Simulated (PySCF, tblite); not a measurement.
**C₄H₇BN₂O: geometry, infrared bands and NMR shifts**

What infrared bands and NMR shifts should C₄H₇BN₂O (`C#CB(N)NC(C)=O`) show?

The runs use tblite 0.8.0 and PySCF 2.14.0, with density-fitted response routines of our own; the level of theory stands in each step. All values are computed, except where a source is named. Atoms are numbered from 0 throughout.

## Step 1: Starting geometry

15 atoms, charge 0, multiplicity 1; geometry from: force field or distance geometry start.

Bonds of the start (Å): C0–C1 1.20, C1–B2 1.55, B2–N3 1.50, B2–N4 1.51, N4–C5 1.42, C5–C6 1.50, C5–O7 1.24, C0–H8 1.07, N3–H9 1.06, N3–H10 1.07, N4–H11 1.06, C6–H12 1.12, C6–H13 1.09, C6–H14 1.12.

## Step 2: Relaxing the molecule with GFN2-xTB

What the job is given:

```
{"job": {"kind": "relax", "xc": "GFN2-xTB", "basis": "xTB"}, "charge": 0, "multiplicity": 1}
C     -2.630700     1.937400     0.307600
C     -1.998800     0.960600     0.030700
B     -1.172400    -0.300500    -0.315100
N     -1.846600    -1.599100    -0.643100
N      0.254800    -0.073700    -0.744000
C      1.233800    -0.079700     0.284000
C      2.666000     0.141000    -0.095000
O      0.915700    -0.256600     1.474600
H     -3.219300     2.796200     0.543100
H     -1.091900    -2.340700    -0.684400
H     -2.554900    -1.889800     0.108400
H      0.522300     0.079400    -1.762400
H      3.222700     0.202600     0.877700
H      2.967000    -0.673800    -0.756700
H      2.728000     1.104600    -0.658600
```

Command:

```sh
> OMP_NUM_THREADS=1 python probes_run.py task.json out
```

This one command runs all jobs of the session in turn.

Log:

```text
step      E/eV     max force
  0    -631.91409    3.319
  1    -632.27801    3.830
  2    -632.45328    3.967
  3    -632.63490    1.712
  4    -632.70075    0.966
  5    -632.74041    0.510
  6    -632.76715    0.380
  7    -632.78035    0.393
  8    -632.79479    0.187
  9    -632.80027    0.192
 10    -632.80483    0.168
 11    -632.80921    0.170
 12    -632.81205    0.164
 13    -632.81466    0.142
 14    -632.81774    0.189
 15    -632.82159    0.189
 16    -632.82542    0.128
 17    -632.82854    0.147
 18    -632.83079    0.137
 19    -632.83255    0.128
 20    -632.83398    0.108
 21    -632.83524    0.086
 22    -632.83653    0.082
 23    -632.83771    0.109
 24    -632.83895    0.101
 25    -632.84020    0.093
 26    -632.84134    0.091
 27    -632.84213    0.061
 28    -632.84264    0.049
 29    -632.84304    0.049
 30    -632.84344    0.052
 31    -632.84383    0.067
 32    -632.84414    0.042
 33    -632.84441    0.045
 34    -632.84479    0.049
 35    -632.84548    0.072
 36    -632.84674    0.121
 37    -632.84879    0.134
 38    -632.85162    0.163
 39    -632.85477    0.170
 40    -632.85783    0.142
 41    -632.86056    0.235
 42    -632.86478    0.288
 43    -632.86809    0.432
 44    -632.87530    0.191
 45    -632.87991    0.155
 46    -632.88481    0.246
 47    -632.89132    0.328
 48    -632.89813    0.696
 49    -632.91083    0.363
 50    -632.92064    0.647
 51    -632.92938    0.379
 52    -632.94625    0.418
 53    -632.96297    0.746
 54    -632.99181    0.730
 55    -633.01657    1.013
 56    -633.05106    0.566
 57    -633.07672    1.152
 58    -633.10123    0.827
 59    -633.12321    0.840
 60    -633.14408    0.720
 61    -633.17105    0.592
 62    -633.18790    0.597
 63    -633.20043    0.288
 64    -633.21105    0.244
 65    -633.22212    0.421
 66    -633.22749    0.374
 67    -633.23466    0.405
 68    -633.24417    0.318
 69    -633.25143    0.282
 70    -633.25748    0.241
 71    -633.26191    0.180
 72    -633.26465    0.141
 73    -633.26677    0.165
 74    -633.26834    0.149
 75    -633.26965    0.116
 76    -633.27065    0.101
 77    -633.27133    0.077
 78    -633.27182    0.058
 79    -633.27227    0.048
 80    -633.27275    0.056
 81    -633.27326    0.078
 82    -633.27372    0.063
 83    -633.27410    0.048
 84    -633.27444    0.055
 85    -633.27485    0.068
 86    -633.27542    0.071
 87    -633.27613    0.074
 88    -633.27684    0.065
 89    -633.27732    0.096
 90    -633.27758    0.055
 91    -633.27775    0.046
 92    -633.27792    0.036
 93    -633.27807    0.039
 94    -633.27817    0.040
 95    -633.27824    0.029
 96    -633.27828    0.015
 97    -633.27832    0.019
 98    -633.27836    0.031
 99    -633.27839    0.018
100    -633.27841    0.010
101    -633.27843    0.012
102    -633.27844    0.017
103    -633.27845    0.016
104    -633.27846    0.008
```

Step by step: (not every step is listed)

```
step  energy from step 0 (eV)  largest force (eV/Å)
   0                   0.0000                3.3192
   1                  -0.3639                3.8300
   2                  -0.5392                3.9671
   3                  -0.7208                1.7123
   4                  -0.7867                0.9665
   5                  -0.8263                0.5100
   6                  -0.8531                0.3797
   7                  -0.8663                0.3928
   8                  -0.8807                0.1868
  17                  -0.9144                0.1474
  26                  -0.9272                0.0906
  35                  -0.9314                0.0717
  44                  -0.9612                0.1907
  53                  -1.0489                0.7463
  62                  -1.2738                0.5970
  71                  -1.3478                0.1798
  80                  -1.3587                0.0557
  89                  -1.3632                0.0955
  98                  -1.3643                0.0311
  99                  -1.3643                0.0185
 100                  -1.3643                0.0105
 101                  -1.3643                0.0122
 102                  -1.3644                0.0166
 103                  -1.3644                0.0163
 104                  -1.3644                0.0085
```

Distances of close pairs at the start and the end, largest changes first:

| bond | before (Å) | after (Å) | change (Å) |
| --- | --- | --- | --- |
| B2–N3 | 1.499 | 1.381 | -0.118 |
| N3–H10 | 1.073 | 1.004 | -0.069 |
| N4–C5 | 1.420 | 1.359 | -0.061 |
| N4–H11 | 1.064 | 1.009 | -0.055 |
| B2–N4 | 1.507 | 1.456 | -0.051 |
| N3–H9 | 1.059 | 1.009 | -0.050 |
| C6–H12 | 1.122 | 1.088 | -0.035 |
| C6–H14 | 1.118 | 1.086 | -0.032 |

The end geometry stands in the next job.

## Step 3: Vibrational analysis with GFN2-xTB

What the job is given:

```
{"job": {"kind": "ir", "xc": "GFN2-xTB", "basis": "xTB"}, "charge": 0, "multiplicity": 1}
C     -2.952056     1.947046    -0.359174
C     -2.176276     1.036649    -0.237582
B     -1.174897    -0.103334    -0.083099
N     -1.559012    -1.409619     0.148256
N      0.236730     0.240168    -0.186547
C      1.297471    -0.602019    -0.077642
C      2.660451     0.047437    -0.226626
O      1.183921    -1.796005     0.120633
H     -3.635455     2.739940    -0.464808
H     -0.857404    -2.128321     0.244503
H     -2.508710    -1.723269     0.233753
H      0.461262     1.208919    -0.357076
H      3.265080    -0.203392     0.642125
H      3.153168    -0.373553    -1.101022
H      2.601313     1.127344    -0.328918
```

Log:

```text
mode    cm-1     km/mol
  1    -102.1      1.42
  2      74.0      7.84
  3      99.5      2.41
  4     101.3      1.12
  5     215.2     10.94
  6     228.4      0.88
  7     323.5      1.74
  8     369.9      1.90
  9     453.0      4.71
 10     513.4      3.14
 11     536.3     68.91
 12     580.4      6.76
 13     589.1     11.18
 14     646.1      0.01
 15     661.9    261.74
 16     682.7     14.46
 17     697.8     48.38
 18     761.7     10.24
 19     860.0      6.21
 20     935.7     49.71
 21     998.4     40.06
 22    1009.6      0.87
 23    1171.5    127.71
 24    1221.1     38.18
 25    1358.3    453.91
 26    1377.1     26.98
 27    1407.1    420.61
 28    1454.0      3.82
 29    1471.5      2.99
 30    1504.7    243.51
 31    1722.1    448.75
 32    2225.9     25.40
 33    3028.4      9.06
 34    3039.5      9.90
 35    3043.4     24.54
 36    3359.6      2.73
 37    3448.3     42.14
 38    3454.9      1.00
 39    3546.1      3.38
```

Which atoms move in the most intense modes:

```csv
cm⁻¹,km/mol,atoms
536,68.9,H10 82 %
662,261.7,"H9 62 %, H11 21 %"
936,49.7,"N4 27 %, C6 23 %, O7 15 %, C5 14 %"
1172,127.7,"B2 59 %, H11 15 %"
1358,453.9,"B2 34 %, N4 19 %, H10 13 %, C5 12 %"
1407,420.6,"H11 25 %, N4 21 %, B2 19 %, C5 13 %"
1505,243.5,"H9 27 %, N3 27 %, H10 25 %, B2 20 %"
1722,448.8,"C5 64 %, O7 33 %"
```

## Step 4: Nuclear shieldings: PBE0/pcSseg-1

Same as in step 3 but for these lines:

```diff
@@ -1,2 +1,2 @@
-{"job": {"kind": "ir", "xc": "GFN2-xTB", "basis": "xTB"}, "charge": 0, "multiplicity": 1}
+{"job": {"kind": "nmr", "xc": "PBE0", "basis": "pcSseg-1"}, "charge": 0, "multiplicity": 1}
 C     -2.952056     1.947046    -0.359174
```

With the program's defaults for keys left out, this is: GIAO PBE0/pcSseg-1 NMR shielding, non-relativistic, gas phase.

Log:

```text
coarse grid: 12984 points
cycle   1  E = -365.5867470131  dE =  1.247e+00  |g| = 9.082e-01  |ddm| = 3.474e+00
cycle   2  E = -365.1869868864  dE =  3.998e-01  |g| = 1.697e+00  |ddm| = 2.191e+00
cycle   3  E = -365.7421938070  dE = -5.552e-01  |g| = 2.583e-01  |ddm| = 1.674e+00
cycle   4  E = -365.7560062599  dE = -1.381e-02  |g| = 6.747e-02  |ddm| = 2.230e-01
cycle   5  E = -365.7566192044  dE = -6.129e-04  |g| = 3.519e-02  |ddm| = 5.534e-02
cycle   6  E = -365.7568843209  dE = -2.651e-04  |g| = 1.192e-02  |ddm| = 2.930e-02
cycle   7  E = -365.7569178906  dE = -3.357e-05  |g| = 3.039e-03  |ddm| = 9.047e-03
cycle   8  E = -365.7569199184  dE = -2.028e-06  |g| = 6.388e-04  |ddm| = 2.238e-03
final grid: 126840 points
cycle   9  E = -365.8080575445  dE = -2.558e-05  |g| = 1.229e-02  |ddm| = 3.070e-02
cycle  10  E = -365.8079919007  dE =  6.564e-05  |g| = 2.240e-02  |ddm| = 2.265e-02
cycle  11  E = -365.8080862510  dE = -9.435e-05  |g| = 2.558e-03  |ddm| = 1.621e-02
cycle  12  E = -365.8080875506  dE = -1.300e-06  |g| = 4.138e-04  |ddm| = 1.870e-03
cycle  13  E = -365.8080875760  dE = -2.542e-08  |g| = 2.596e-04  |ddm| = 4.245e-04
cycle  14  E = -365.8080875911  dE = -1.515e-08  |g| = 8.509e-05  |ddm| = 1.999e-04
cycle  15  E = -365.8080875928  dE = -1.660e-09  |g| = 1.937e-05  |ddm| = 6.473e-05
cycle  16  E = -365.8080875929  dE = -8.390e-11  |g| = 6.068e-06  |ddm| = 1.768e-05
converged SCF energy = -365.8080875929

GIAO shielding tensors (ppm)
atom      isotropic    diamagn.    paramagn.     s11        s22        s33       span
  0 C       89.998     261.710    -171.712     12.290     17.507    240.197    227.906
  1 C       95.758     256.863    -161.105     -8.156      1.583    293.846    302.002
  2 B       82.193     194.969    -112.777     46.854     88.931    110.792     63.938
  3 N      169.748     318.048    -148.300     74.885    210.848    223.513    148.628
  4 N      105.597     329.634    -224.036    -30.973    157.531    190.235    221.208
  5 C        9.108     245.139    -236.031    -80.191     17.171     90.344    170.535
  6 C      159.197     250.605     -91.408    133.421    152.293    191.878     58.458
  7 O     -106.081     402.569    -508.650   -426.442   -231.020    339.219    765.662
  8 H       29.780      33.572      -3.792     24.960     25.231     39.149     14.189
  9 H       25.003      32.422      -7.419     16.048     25.818     33.143     17.095
 10 H       28.049      29.347      -1.299     23.185     25.608     35.352     12.167
 11 H       25.835      35.762      -9.928     20.987     26.369     30.148      9.161
 12 H       29.468      27.594       1.874     26.414     27.642     34.349      7.935
 13 H       29.382      27.318       2.064     26.580     27.416     34.150      7.570
 14 H       30.361      30.319       0.041     26.186     30.584     34.313      8.126
```

Run time: 44 s. Hardware: 1 thread of Arm Neoverse N1, shared host; peak memory 0.75 GiB.

The references, computed at this level on geometries of the same kind, shield at (ppm): 1H TMS 31.72, 13C TMS 186.9, 15N NH3 267.7, 17O H2O 336.1, 11B BF3·OEt2 100.1. Their shielding less the atom's gives the shift. The references are single molecules in the gas phase, so shifts against H2O, NH3, PH3, H3PO4 or CFCl3 are not on the usual liquid scales and can be off by tens of ppm. Atoms listed in one row are averaged.

```csv
atoms,environment,σ (ppm),δ (ppm),δ scaled to CDCl3
C5,amide carbonyl carbon,9.1,177.8,171.6
C0,terminal alkyne carbon,90.0,96.9,92.7
C1,alkyne carbon,95.8,91.2,87.1
C6,methyl carbon α to a carbonyl,159.2,27.7,25.1
H11,hydrogen on an amide-type nitrogen,25.83,5.88,–
"H9, H10",hydrogen on a nitrogen bonded to B,26.53,5.19,–
"H12, H13, H14",hydrogen on a methyl carbon α to a carbonyl,29.74,1.98,1.97
H8,hydrogen on a terminal alkyne carbon,29.78,1.94,1.93
B2,"boron bonded to C, 2 N",82.2,17.9,–
N4,amide-type nitrogen,105.6,162.1,–
N3,"nitrogen bonded to B, 2 H",169.7,98.0,–
O7,amide-type carbonyl oxygen,-106.1,442.2,–
```

The scaled column applies a straight-line fit of computed shieldings to shifts measured in CDCl3 (root-mean-square error 0.16 ppm for H, 1.9 ppm for C).

The run also stored atomic charges by several schemes (e):

```csv
atoms,Mulliken,IAO,Hirshfeld,ESP fit
C0,-0.26,-0.20,-0.10,-0.30
C1,-0.04,-0.15,-0.12,-0.29
B2,0.51,0.27,0.18,0.80
N3,-0.43,-0.55,-0.24,-1.06
N4,-0.51,-0.40,-0.16,-0.83
C5,0.36,0.45,0.19,0.91
C6,-0.26,-0.48,-0.12,-0.69
O7,-0.45,-0.50,-0.26,-0.62
```

Mayer bond orders: C0–C1 2.54, C1–B2 0.93, B2–N3 1.40, B2–N4 1.01, N4–C5 1.14, C5–C6 0.99, C5–O7 1.90.

## Step 5: What came out

```
                                                              quantity                        value
                             strongest single infrared mode (GFN2-xTB)        1358 cm⁻¹, 454 km/mol
                                          zero-point energy (GFN2-xTB)                70.3 kcal/mol
                                13C shifts against TMS (PBE0/pcSseg-1)  177.8, 96.9, 91.2, 27.7 ppm
1H shifts against TMS (PBE0/pcSseg-1, means over atoms taken as alike)   5.88, 5.19, 1.98, 1.94 ppm
                           11B shifts against BF3·OEt2 (PBE0/pcSseg-1)                     17.9 ppm
                                15N shifts against NH3 (PBE0/pcSseg-1)              162.1, 98.0 ppm
                                17O shifts against H2O (PBE0/pcSseg-1)                    442.2 ppm
```

What this shows: The optimisation took 104 steps and gained 1.364 eV; among the close pairs (by a distance rule), B2–N3 changed most, from 1.499 to 1.381 Å. The lowest mode is imaginary (102i cm⁻¹), so the xTB geometry is not a minimum. The strongest single mode, at 1358 cm⁻¹, is carried by B2, N4, H10, C5. GFN2-xTB is a fitted tight-binding method: band positions and strengths are rough. Its intensities can rank the bands wrongly. At PBE0/pcSseg-1: The largest span, 766 ppm, is at O7, where the paramagnetic term is -509 ppm.
